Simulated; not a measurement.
This script makes vertical energies of changing the electron count of CH7BSSi, SMILES BCS[SiH3] with the program's Python interface.

Script `ch7bssi_ip.py`:
```python
"""Vertical ionisation energy of CH7BSSi."""

import dft as az
from ase import Atoms


def single_point(molecule, charge=0, unpaired=0):
    calc = (
        molecule.calculation()
        .basis(gaussian="def2-SVPD")
        .functional("cam_b3lyp")
        .accuracy("high")
    )
    if charge:
        calc = calc.charge(charge)
    if unpaired:
        calc = calc.spin("collinear", total=unpaired)
    report = calc.run(threads=1).report
    if report["published_state_doubts"]:
        print("  doubts:", report["published_state_doubts"])
    return report["free_energy_ev"]

atoms = Atoms(["B", "C", "S", "Si", "H", "H", "H", "H", "H", "H", "H"], positions=[
    (-0.934, 1.474, 0.2273),
    (-0.7627, 0.1289, 0.9583),
    (0.9914, -0.2173, 1.1135),
    (1.3452, -1.1072, -0.8221),
    (-0.618, 1.6561, -0.9169),
    (-1.5313, 2.4222, 0.7683),
    (-1.1689, 0.2093, 1.9801),
    (-1.2479, -0.6648, 0.4122),
    (0.9644, -0.1192, -1.8257),
    (0.3744, -2.2734, -0.9217),
    (2.6528, -1.5656, -0.9527),
])
mol = az.Crystal.molecule_from_ase(atoms)

# total-energy differences at one geometry
parent = single_point(mol, 0, 0)
cation = single_point(mol, 1, 1)
print(f"E(N)   = {parent:.5f} eV")
print(f"E(N-1) = {cation:.5f} eV  (1 unpaired)")
print(f"vertical ionisation energy {cation - parent:.3f} eV")
```

What does it cost to change the electron count at this fixed geometry?

At this unrelaxed geometry removing an electron costs 9.01 eV.

The run itself:

```console
$ python ch7bssi_ip.py
E(N)   = -20531.92468 eV
E(N-1) = -20522.91058 eV  (1 unpaired)
vertical ionisation energy 9.014 eV
```

Notes:
- The settings weren't tested for convergence.
- The geometry is a force-field or estimated start, not a minimum of this method, and the basis set is short of its limit. All parts are taken at fixed geometry, without zero-point energy. At an unrelaxed start these energies can be a whole eV from those at the minimum, and a small affinity can change sign.
- Hardware and time: 73 s on 1 thread of Arm Neoverse V2, with other jobs on the host, peak memory 1.1 GiB.
